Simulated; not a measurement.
# MnCo: a trial structure relaxed, part 2 of 3

Where does MnCo go from the start given, litharge type (P4/nmm, No. 129)?

DFT PBE, scalar-relativistic, plane waves, PAW.

**3. A loose first relaxation**

Input file input.yaml:

```yaml
crystal:
  lattice:
    - [3.3495195782, 0.0, 0.0]
    - [0.0, 3.3495195782, 0.0]
    - [0.0, 0.0, 4.2324092496]
  atoms:
    - { symbol: Mn, position: [0.0, 0.5, 0.2351], spin: 0.65 }
    - { symbol: Mn, position: [0.5, 0.0, 0.7649], spin: 0.65 }
    - { symbol: Co, position: [0.0, 0.0, 0.0], spin: 0.29 }
    - { symbol: Co, position: [0.5, 0.5, 0.0], spin: 0.29 }
basis:
  ecutwfc: 420
kpoints:
  mp_grid: { grid: [6, 6, 4] }
hamiltonian:
  xc: pbe
scf:
  occupations: { method: gaussian, width: 0.1 }
  lower_state_search: "off"
output:
  forces: true
  stress: true
  eigenvalues: true
  populations: true
magnetization:
  spin_polarized: true
relax:
  adjacent_minimum: "off"
  f_tol: 0.04
  max_steps: 70
  cell: { stress_tol: 0.4 }
```

Command:

```
$ dft run input.yaml --threads 1 --pin off --max-ram 2560MiB --backend cpu --events-out ev --progress --plain --runs-dir out
```

The log of the run:

```text
Warning: RAYON_NUM_THREADS=1 ignored (pool sized by the plan → 1); use --threads N
Engine: dft, x86_64-unknown-linux-gnu
Pseudopotentials: kind: paw
Pseudopotential: Mn, paw, valence charge 15, recommended cutoff 420 eV (normal), Mn.paw
Pseudopotential: Co, paw, valence charge 17, recommended cutoff 420 eV (normal), Co.paw
Functional definition: PBE
  parameter kappa = 0.804
  parameter beta = 0.06672455060314922
  exchange = pbe_x(kappa = kappa, mu = beta*pi^2/3)
  correlation = pbe_c(beta = beta)
Crystal: 4 atoms, lattice volume = 47.485 Å³
Basis set: ecut = 420 eV, 911 PW (Γ), exchange–correlation on 48×48×60 points (8 copies of the dense FFT grid, shifted against one another)
Bands: 40, of which v1, the nominal top of the filled ones, is band 32 counted from 1 (31 counted from 0)
Symmetry: 16 space group operations
Space group: P4/nmm (ITA 129), of the structure as read, at distance tolerance 3.6e-5 Å
Magnetic group: BNS 129.411 (UNI 1071), of the structure as read, at distance tolerance 3.6e-5 Å
k-points: 30 of 144
Non-local potential: Mn, projectors of the file, l = 0: 3, l = 1: 2, l = 2: 3, l = 3: 1
Non-local potential: Co, projectors of the file, l = 0: 3, l = 1: 2, l = 2: 3, l = 3: 1
PAW form: soft (Blöchl's): semilocal exchange-correlation on the pseudo side does not see the compensation charge
PAW one-centre angular grid: Mn, 590 points (default); XC on 64 Gauss nodes
PAW one-centre angular grid: Co, 590 points (default); XC on 64 Gauss nodes
Initial density: superposition of atomic densities (chi_scale 0.1, normalization cell)
Starting moments: Σ|m| = 1.88 μB on 4 of 4 sites
Initial wavefunctions: pseudopotential atomic-orbital guess
Functional: x = pbe(κ = 0.804, μ = 0.2195149727645171), c = pbe(β = 0.06672455060314922)
SCF iter   1: F=—  HF=-18043.762921 eV  |F-HF|=—  |Δ(HF+E_count)|=         —  Δρ=9.13e-2 (↑7.87e-2 ↓9.13e-2)  dr2=2.03e1  dr2_m=4.32e-2  M=1.538 μB ∫|m|=1.545 μB  β_m=0.30  ethr=3.10e-3  ⟨swp⟩=5.1  Hψ=8730  notcnv=0
preconditioner: auto → Kerker (q_TF=auto, 2.867 Å⁻¹)  [metal: Δε(μ)=0.004 eV  Ē_g=5.828 eV  σ=0.100 eV  W_gap=0.02  n_scr=18 (ndim 8)  ℏωp=30.5 eV  f_vac=0.000  D(μ)=6.73/eV (n_scr^D=98)]
spin=Collinear: Kerker preconditioning applied to the charge; magnetization (m = ρ↑ − ρ↓) channel mixes plain (no charge-response kernel on spin).
SCF iter   2: F=—  HF=-18042.781498 eV  |F-HF|=—  |Δ(HF+E_count)|=   9.81e-1  Δρ=8.24e-2 (↑7.28e-2 ↓8.24e-2)  dr2=9.49e0  dr2_m=2.94e-2  M=1.531 μB ∫|m|=1.544 μB  β_m=0.30  ethr=3.10e-3  ⟨swp⟩=3.0  Hψ=4473  notcnv=0  defer=101
SCF iter   3: F=—  HF=-18042.079897 eV  |F-HF|=—  |Δ(HF+E_count)|=   7.02e-1  Δρ=4.70e-2 (↑4.08e-2 ↓4.70e-2)  dr2=7.35e0  dr2_m=1.55e-2  M=1.496 μB ∫|m|=1.511 μB  β_m=0.30  ethr=3.10e-3  ⟨swp⟩=3.0  Hψ=4284  notcnv=0  defer=100
SCF iter   4: F=—  HF=-18040.679561 eV  |F-HF|=—  |Δ(HF+E_count)|=    1.40e0  Δρ=1.96e-2 (↑1.70e-2 ↓1.96e-2)  dr2=3.19e-1  dr2_m=1.15e-2  M=1.502 μB ∫|m|=1.520 μB  β_m=0.30  ethr=3.10e-3  ⟨swp⟩=2.9  Hψ=4049  notcnv=0  defer=94
SCF iter   5: F=—  HF=-18040.692054 eV  |F-HF|=—  |Δ(HF+E_count)|=   1.25e-2  Δρ=8.51e-3 (↑7.30e-3 ↓8.51e-3)  dr2=5.68e-2  dr2_m=5.71e-3  M=1.510 μB ∫|m|=1.531 μB  β_m=1.00  ethr=4.98e-4  ⟨swp⟩=2.1  Hψ=3964  notcnv=0  defer=94
SCF iter   6: F=—  HF=-18040.731029 eV  |F-HF|=—  |Δ(HF+E_count)|=   3.90e-2  Δρ=6.74e-3 (↑5.71e-3 ↓6.74e-3)  dr2=5.69e-2  dr2_m=7.02e-4  M=1.526 μB ∫|m|=1.557 μB  β_m=1.00  ethr=8.88e-5  ⟨swp⟩=2.0  Hψ=4608  notcnv=0  defer=94
SCF iter   7: F=—  HF=-18040.738059 eV  |F-HF|=—  |Δ(HF+E_count)|=   7.03e-3  Δρ=2.66e-3 (↑2.05e-3 ↓2.66e-3)  dr2=4.84e-3  dr2_m=1.93e-4  M=1.541 μB ∫|m|=1.574 μB  β_m=1.00  ethr=8.88e-5  ⟨swp⟩=2.0  Hψ=3616  notcnv=0  defer=94
SCF iter   8: F=—  HF=-18040.735565 eV  |F-HF|=—  |Δ(HF+E_count)|=   2.49e-3  Δρ=1.28e-3 (↑1.28e-3 ↓1.14e-3)  dr2=8.31e-4  dr2_m=2.01e-4  M=1.561 μB ∫|m|=1.595 μB  β_m=1.00  ethr=7.56e-6  ⟨swp⟩=2.0  Hψ=4447  notcnv=0  defer=94
SCF iter   9: F=—  HF=-18040.737145 eV  |F-HF|=—  |Δ(HF+E_count)|=   1.58e-3  Δρ=1.82e-3 (↑1.82e-3 ↓1.64e-3)  dr2=3.41e-3  dr2_m=1.60e-4  M=1.580 μB ∫|m|=1.614 μB  β_m=1.00  ethr=1.30e-6  ⟨swp⟩=2.0  Hψ=4251  notcnv=0  defer=94
SCF iter  10: F=—  HF=-18040.738203 eV  |F-HF|=—  |Δ(HF+E_count)|=   1.06e-3  Δρ=8.08e-4 (↑8.08e-4 ↓5.68e-4)  dr2=9.97e-5  dr2_m=1.88e-4  M=1.599 μB ∫|m|=1.633 μB  β_m=1.00  ethr=1.30e-6  ⟨swp⟩=2.0  Hψ=4247  notcnv=0  defer=94
SCF iter  11: F=—  HF=-18040.738656 eV  |F-HF|=—  |Δ(HF+E_count)|=   4.54e-4  Δρ=7.12e-4 (↑7.12e-4 ↓5.69e-4)  dr2=4.08e-5  dr2_m=1.69e-4  M=1.618 μB ∫|m|=1.652 μB  β_m=1.00  ethr=1.56e-7  ⟨swp⟩=2.2  Hψ=3107  notcnv=0  defer=94
SCF iter  12: F=—  HF=-18040.739033 eV  |F-HF|=—  |Δ(HF+E_count)|=   3.77e-4  Δρ=6.35e-4 (↑5.72e-4 ↓6.35e-4)  dr2=3.65e-6  dr2_m=1.57e-4  M=1.636 μB ∫|m|=1.670 μB  β_m=1.00  ethr=6.37e-8  ⟨swp⟩=2.0  Hψ=3360  notcnv=0  defer=94
SCF iter  13: F=—  HF=-18040.739351 eV  |F-HF|=—  |Δ(HF+E_count)|=   3.18e-4  Δρ=6.03e-4 (↑5.96e-4 ↓6.03e-4)  dr2=4.01e-6  dr2_m=1.55e-4  M=1.654 μB ∫|m|=1.688 μB  β_m=1.00  ethr=5.70e-9  ⟨swp⟩=2.7  Hψ=4304  notcnv=0  defer=94
SCF iter  14: F=—  HF=-18040.739621 eV  |F-HF|=—  |Δ(HF+E_count)|=   2.70e-4  Δρ=5.85e-4 (↑5.67e-4 ↓5.85e-4)  dr2=1.30e-6  dr2_m=1.44e-4  M=1.671 μB ∫|m|=1.706 μB  β_m=1.00  ethr=5.70e-9  ⟨swp⟩=2.6  Hψ=4279  notcnv=0  defer=94
SCF iter  15: F=—  HF=-18040.739858 eV  |F-HF|=—  |Δ(HF+E_count)|=   2.37e-4  Δρ=5.68e-4 (↑5.47e-4 ↓5.68e-4)  dr2=1.52e-6  dr2_m=1.35e-4  M=1.688 μB ∫|m|=1.723 μB  β_m=0.30  ethr=2.03e-9  ⟨swp⟩=3.0  Hψ=4640  notcnv=0  defer=94
Mixer restart at iter 15: flushing history
spin-set hold released at iteration 15 (site moments' squared step at or under half its running peak, from the soft ceiling on): the magnetisation degrees of freedom join the quasi-Newton model from the next iteration; the mixer history was flushed
SCF iter  16: F=—  HF=-18040.740167 eV  |F-HF|=—  |Δ(HF+E_count)|=   3.09e-4  Δρ=8.39e-4 (↑8.33e-4 ↓8.39e-4)  dr2=2.07e-6  dr2_m=3.04e-4  M=1.701 μB ∫|m|=1.736 μB  β_m=0.65  ethr=2.03e-9  ⟨swp⟩=2.9  Hψ=4570  notcnv=0  defer=94
SCF iter  17: F=—  HF=-18040.740568 eV  |F-HF|=—  |Δ(HF+E_count)|=   4.01e-4  Δρ=1.21e-3 (↑1.20e-3 ↓1.21e-3)  dr2=8.95e-6  dr2_m=6.27e-4  M=1.725 μB ∫|m|=1.761 μB  β_m=0.82  ethr=2.03e-9  ⟨swp⟩=3.0  Hψ=5164  notcnv=0  defer=94
SCF iter  18: F=—  HF=-18040.740867 eV  |F-HF|=—  |Δ(HF+E_count)|=   2.99e-4  Δρ=1.52e-3 (↑1.52e-3 ↓1.52e-3)  dr2=8.95e-4  dr2_m=7.44e-4  M=1.747 μB ∫|m|=1.784 μB  β_m=0.09  ethr=2.03e-9  ⟨swp⟩=3.2  Hψ=5321  notcnv=0  defer=94
SCF iter  19: F=—  HF=-18040.740646 eV  |F-HF|=—  |Δ(HF+E_count)|=   2.22e-4  Δρ=4.46e-4 (↑4.28e-4 ↓4.46e-4)  dr2=9.50e-7  dr2_m=8.28e-5  M=1.756 μB ∫|m|=1.793 μB  β_m=0.10  ethr=2.03e-9  ⟨swp⟩=3.0  Hψ=5929  notcnv=0  defer=94
SCF iter  20: F=—  HF=-18040.741357 eV  |F-HF|=—  |Δ(HF+E_count)|=   7.12e-4  Δρ=9.35e-4 (↑5.87e-4 ↓9.35e-4)  dr2=9.08e-5  dr2_m=2.16e-4  M=1.810 μB ∫|m|=1.848 μB  β_m=0.13  ethr=1.48e-9  ⟨swp⟩=3.8  Hψ=6415  notcnv=0  defer=94
SCF iter  21: F=—  HF=-18040.741711 eV  |F-HF|=—  |Δ(HF+E_count)|=   3.53e-4  Δρ=6.40e-4 (↑6.40e-4 ↓3.95e-4)  dr2=2.69e-5  dr2_m=1.14e-4  M=1.871 μB ∫|m|=1.911 μB  β_m=0.53  ethr=1.48e-9  ⟨swp⟩=3.7  Hψ=6555  notcnv=0  defer=94
SCF iter  22: F=—  HF=-18040.741802 eV  |F-HF|=—  |Δ(HF+E_count)|=   9.16e-5  Δρ=4.13e-4 (↑4.13e-4 ↓3.67e-4)  dr2=8.08e-6  dr2_m=6.40e-5  M=1.942 μB ∫|m|=1.984 μB  β_m=0.71  ethr=1.48e-9  ⟨swp⟩=4.1  Hψ=6605  notcnv=0  defer=94
SCF iter  23: F=—  HF=-18040.741814 eV  |F-HF|=—  |Δ(HF+E_count)|=   1.18e-5  Δρ=2.17e-4 (↑2.17e-4 ↓1.98e-4)  dr2=3.20e-7  dr2_m=1.86e-5  M=1.904 μB ∫|m|=1.946 μB  β_m=0.75  ethr=1.48e-9  ⟨swp⟩=3.5  Hψ=5618  notcnv=0  defer=94
SCF iter  24: F=—  HF=-18040.741829 eV  |F-HF|=—  |Δ(HF+E_count)|=   1.44e-5  Δρ=8.81e-5 (↑8.81e-5 ↓7.66e-5)  dr2=1.57e-7  dr2_m=2.87e-6  M=1.916 μB ∫|m|=1.958 μB  β_m=0.75  ethr=5.00e-10  ⟨swp⟩=3.0  Hψ=5196  notcnv=0  defer=94
iter 25 did not close the SCF: its close was put off for a magnetic moment that had not settled (scf_convergence_deferred on its scf_iter line)
SCF iter  25: F=-18040.741831 eV  HF=-18040.741831 eV  |F-HF|=5.36e-8  |Δ(HF+E_count)|=   2.62e-6  Δρ=1.90e-5 (↑6.65e-6 ↓1.90e-5)  dr2=7.06e-8  dr2_m=6.72e-8  M=1.923 μB ∫|m|=1.966 μB  β_m=0.85  ethr=1.56e-10  ⟨swp⟩=10.4  Hψ=11688  notcnv=0
iter 26 did not close the SCF: its close was put off for a magnetic moment that had not settled (scf_convergence_deferred on its scf_iter line)
SCF iter  26: F=-18040.741831 eV  HF=-18040.741831 eV  |F-HF|=2.54e-8  |Δ(HF+E_count)|=   7.57e-9  Δρ=7.67e-6 (↑1.73e-6 ↓7.67e-6)  dr2=2.74e-8  dr2_m=5.58e-9  M=1.923 μB ∫|m|=1.966 μB  β_m=0.93  ethr=1.10e-10  ⟨swp⟩=2.4  Hψ=7196  notcnv=0
SCF iter  27: F=—  HF=-18040.741831 eV  |F-HF|=—  |Δ(HF+E_count)|=   1.65e-8  Δρ=1.36e-5 (↑1.18e-5 ↓1.36e-5)  dr2=2.38e-7  dr2_m=4.32e-10  M=1.923 μB ∫|m|=1.966 μB  β_m=0.57  ethr=4.29e-11  ⟨swp⟩=2.0  Hψ=3553  notcnv=0  recentre
SCF iter  28: F=-18040.741831 eV  HF=-18040.741831 eV  |F-HF|=3.93e-10  |Δ(HF+E_count)|=   1.51e-8  Δρ=8.62e-7 (↑8.62e-7 ↓5.67e-7)  dr2=5.98e-10  dr2_m=5.16e-11  M=1.923 μB ∫|m|=1.966 μB  ethr=4.29e-11  ⟨swp⟩=2.6  Hψ=7388  notcnv=0
SCF 1 converged in 28 iterations: F = -18040.741831 eV  dr2 = 5.98e-10
relax step   1: F+E_penalty+E_count = -18040.74183120 eV  Δ(F+E_penalty+E_count) = +0.000e0 eV  max|allowed force component| = 1.025e1 eV/Å  Δτ_max = 0.0000 Å  P = +84.963 GPa  Ω = 47.485 Å³  (28 SCF iters, dr2 threshold 1.00e-7 eV, accepted)
[... from here on, the SCF cycles and remarks between the steps are left out ...]
relax step   2: F+E_penalty+E_count = -18045.13916031 eV  Δ(F+E_penalty+E_count) = -4.397e0 eV  max|allowed force component| = 5.514e0 eV/Å  Δτ_max = 0.1972 Å  P = +29.118 GPa  Ω = 50.305 Å³  energy of the carried Pulay correction = -2.963e-3 eV  (16 SCF iters, dr2 threshold 4.00e-7 eV, accepted)
relax step   3: F+E_penalty+E_count = -18046.98673419 eV  Δ(F+E_penalty+E_count) = -1.848e0 eV  max|allowed force component| = 3.885e0 eV/Å  Δτ_max = 0.1945 Å  P = +11.529 GPa  Ω = 50.360 Å³  energy of the carried Pulay correction = -3.019e-3 eV  (20 SCF iters, dr2 threshold 4.00e-7 eV, accepted)
relax step   4: F+E_penalty+E_count = -18048.04542014 eV  Δ(F+E_penalty+E_count) = -1.059e0 eV  max|allowed force component| = 1.870e0 eV/Å  Δτ_max = 0.1949 Å  P = -3.776 GPa  Ω = 50.114 Å³  energy of the carried Pulay correction = -2.768e-3 eV  (17 SCF iters, dr2 threshold 4.00e-7 eV, accepted)
relax step   5: F+E_penalty+E_count = -18048.91651418 eV  Δ(F+E_penalty+E_count) = -8.711e-1 eV  max|allowed force component| = 2.216e0 eV/Å  Δτ_max = 0.1843 Å  P = -9.092 GPa  Ω = 46.605 Å³  energy of the carried Pulay correction = +9.598e-4 eV  (19 SCF iters, dr2 threshold 4.00e-7 eV, accepted)
relax step   6: F+E_penalty+E_count = -18049.64099961 eV  Δ(F+E_penalty+E_count) = -7.245e-1 eV  max|allowed force component| = 9.409e-1 eV/Å  Δτ_max = 0.1968 Å  P = -3.355 GPa  Ω = 43.385 Å³  energy of the carried Pulay correction = +4.635e-3 eV  (14 SCF iters, dr2 threshold 4.00e-7 eV, accepted)
relax step   7: F+E_penalty+E_count = -18049.76951960 eV  Δ(F+E_penalty+E_count) = -1.285e-1 eV  max|allowed force component| = 2.698e-2 eV/Å  Δτ_max = 0.1503 Å  P = +11.317 GPa  Ω = 40.651 Å³  energy of the carried Pulay correction = +7.966e-3 eV  (17 SCF iters, dr2 threshold 4.00e-7 eV, accepted)
relax step   8: F+E_penalty+E_count = -18049.82467913 eV  Δ(F+E_penalty+E_count) = -5.516e-2 eV  max|allowed force component| = 1.654e-3 eV/Å  Δτ_max = 0.0034 Å  P = -1.680 GPa  Ω = 42.662 Å³  energy of the carried Pulay correction = +5.496e-3 eV  (17 SCF iters, dr2 threshold 4.00e-7 eV, accepted)
relax step   9: F+E_penalty+E_count = -18049.82747015 eV  Δ(F+E_penalty+E_count) = -2.791e-3 eV  max|allowed force component| = 2.953e-5 eV/Å  Δτ_max = 0.0002 Å  P = +0.158 GPa  Ω = 42.345 Å³  energy of the carried Pulay correction = +5.879e-3 eV  (12 SCF iters, dr2 threshold 4.00e-7 eV, accepted)
relax step  10: F+E_penalty+E_count = -18049.82631339 eV  Δ(F+E_penalty+E_count) = +1.157e-3 eV  max|allowed force component| = 2.944e-5 eV/Å  Δτ_max = 0.0000 Å  P = +0.181 GPa  Ω = 42.345 Å³  stress off target by 3.94e-1 GPa  SCF on the basis re-selected at this cell (its energy is not comparable with the rows above)  (11 SCF iters)
basis re-selected at this cell: Δ(F+E_penalty+E_count) = +1.157e-3 eV, ΔP = +0.023 GPa vs the last step (what re-selecting the basis moved, of the pressure what is left beyond the Pulay correction that the steps carried, after the strain that the cell walked since its last selection, with what the two solves' SCF thresholds leave and, on support functions, any second-order correction that the steps lacked; it is no measure of the basis error at this ecutwfc). The dense FFT grid was sized anew with the basis: this SCF ran on 24×24×24 points, the steps before it on 24×24×30, so part of this shift can come from that change (see relax.cell in the input reference). This SCF's stress stands 3.94e-1 GPa from its target on what of the cell is left free (relax.cell.stress_tol is 4.00e-1 GPa) and its largest allowed force component is 2.94e-5 eV/Å (relax.f_tol is 4.00e-2 eV/Å): within both
SCF converged after 11 iterations
Magnetization: 1.8524 μB (32.9262 up, 31.0738 down)
Absolute magnetization: 2.8388 μB (∫|ρ↑−ρ↓|, with the PAW one-centre terms)
Spin contamination: 0.2508 ħ² per cell (⟨S²⟩ above its minimum at these occupations)
Per-site moments (μB) at R_I (Å): [(1.1079036606898673, 1.0127325752414842), (1.1079036606898671, 1.0127325752414842), (-0.2111375204011373, 1.0127325752379648), (-0.21113752040113723, 1.0127325752379648)]
Free energy (F): -18049.826313 eV
Harris-Foulkes:  -18049.826313 eV  (|F-HF|=1.82e-11)
Internal energy: -18049.805096 eV  (E = F + TS)
E sigma→0 (E₀):  -18049.815705 eV
Entropy (-TS):   -0.021217 eV (-5.304 meV/atom)
Fermi energy:    20.023574 eV
--- Per-component energies (eV) ---
  E_band       = -773.824803
  E_kinetic    = 1528.130533
  E_local      = -8723.691099  (includes V_loc(G=0)·N_el)
  E_nonlocal   = 1377.462224
  E_hartree    = 3657.058716
  E_xc         = -551.102742
  E_vxc        = -709.210537  (∫ρ·V_xc dr)
  E_paw        = -5621.240352  (= ΣΔE_a)
  E_vpaw       = -1560.633983  (= ΣTr[D̂ρ^β])
  E_aug_tail   = 0.000211  (compensation charges beyond the density's cutoff)
  E_ewald      = -9716.422587
  E_smearing   = -0.021217  (= −TS)
  E_closure    = -0.000000  (closes the sum)
  Σ components = -18049.826313   (vs F -18049.826313, Δ=0.00e0)
--- Forces (eV/Å), atoms counted from 1 ---
  atom   1  Mn     0.00000000     0.00000000    -0.00002944
  atom   2  Mn     0.00000000     0.00000000     0.00002944
  atom   3  Co     0.00000000     0.00000000     0.00000000
  atom   4  Co     0.00000000     0.00000000     0.00000000
  max |Σ_I F_I| component: 4.24e-22 eV/Å
--- Stress (GPa, compression-positive) ---
        0.393508       0.000000       0.000000
        0.000000       0.393508       0.000000
        0.000000       0.000000      -0.243855
  P = ⅓ Tr σ = 0.1811 GPa (1.811 kbar)
--- Band table (eV; the first three rows and the last of 60) ---
  k-point 0 ↑: bands = ["-74.9945", "-74.9506", "-59.9368", "-59.8244", "-38.3226", "-38.3198", "-38.3198", "-38.2771", "-38.1389", "-38.1389", "-28.7712", "-28.7608", "-28.7608", "-28.6854", "-28.3821", "-28.3821", "11.0973", "14.7089", "14.8802", "15.1693", "15.7726", "15.7726", "15.8197", "18.2193", "18.2730", "18.2730", "19.4268", "19.6438", "20.3222", "20.6137", "20.6734", "20.6882", "21.0145", "21.0145", "21.0728", "21.0728", "21.6883", "22.7182", "23.0342", "23.0342"]
[... 3 lines left out ...]
--- Relaxed structure (9 steps of the walk, 9 accepted, 1 SCFs on fresh bases) ---
  F+E_penalty+E_count = -18049.82631339 eV   max|allowed force component| = 2.944e-5 eV/Å   (the final SCF, on the basis selected at the relaxed cell)
  cell:  # Å, volume = 42.3446 Å³
    - [3.4720488314146922, -1.1356703742300561e-33, 0.0]
    - [-7.79381629373568e-34, 3.4720488314146922, 0.0]
    - [0.0, 0.0, 3.5125800626246466]
  atoms:
    - { symbol: Mn, position: [8.400199528435846e-35, 0.5, 0.5000009213272345] }
    - { symbol: Mn, position: [0.5, -3.032157583793661e-36, 0.49999907867276555] }
    - { symbol: Co, position: [-8.130674409876407e-35, -1.3363953795238847e-35, 6.399047976162779e-36] }
    - { symbol: Co, position: [0.5, 0.5, 1.1162783691750624e-34] }
--- Löwdin populations: 4 sites ---
  site symbol       q [e]    m [muB]
     0     Mn     14.8396     1.1640
     1     Mn     14.8396     1.1640
     2     Co     16.7644    -0.2215
     3     Co     16.7644    -0.2215
  spilling = 0.012378 (of n_electrons = 64.000000)
```

Wall time 96 s (1 thread of Intel Xeon Platinum 8488C (Sapphire Rapids), shared host); peak memory 0.46 GiB.

Relaxation path:

| step | energy from step 1 (eV/cell) | largest force component (eV/Å) | pressure (GPa) | volume (Å³) |
| --- | --- | --- | --- | --- |
| 1 | 0.0000 | 10.2504 | 84.96 | 47.48 |
| 2 | -4.3973 | 5.5144 | 29.12 | 50.30 |
| 3 | -6.2449 | 3.8850 | 11.53 | 50.36 |
| 4 | -7.3036 | 1.8700 | -3.78 | 50.11 |
| 5 | -8.1747 | 2.2164 | -9.09 | 46.61 |
| 6 | -8.8992 | 0.9409 | -3.35 | 43.38 |
| 7 | -9.0277 | 0.0270 | 11.32 | 40.65 |
| 8 | -9.0828 | 0.0017 | -1.68 | 42.66 |
| 9 | -9.0856 | 0.0000 | 0.16 | 42.34 |
| 10 | -9.0845 | 0.0000 | 0.18 | 42.34 |

Step 1 is the start. Step 10 repeats the geometry before it on a plane-wave basis chosen anew for that cell, so its energy need not be comparable with the rows above.

|  | before | after | change |
| --- | --- | --- | --- |
| a (Å) | 3.350 | 3.472 | +3.7 % |
| b (Å) | 3.350 | 3.472 | +3.7 % |
| c (Å) | 4.232 | 3.513 | -17.0 % |
| volume (Å³/atom) | 11.87 | 10.59 | -10.8 % |
| shortest distance (Å) | 1.948 | 2.455 | +26.0 % |
| space group (0.01 Å) | P4/nmm | P4/mmm | changed |

Per atom:

```csv
atom,moment in the atom's sphere (μB),Löwdin electrons
Mn1,1.11,14.84
Mn2,1.11,14.84
Co3,-0.21,16.76
Co4,-0.21,16.76
```

The Löwdin counts miss 0.79 of the 64 electrons, which the atomic orbitals do not span, so they are no charges.

(Part 2 of 3 ends here.)
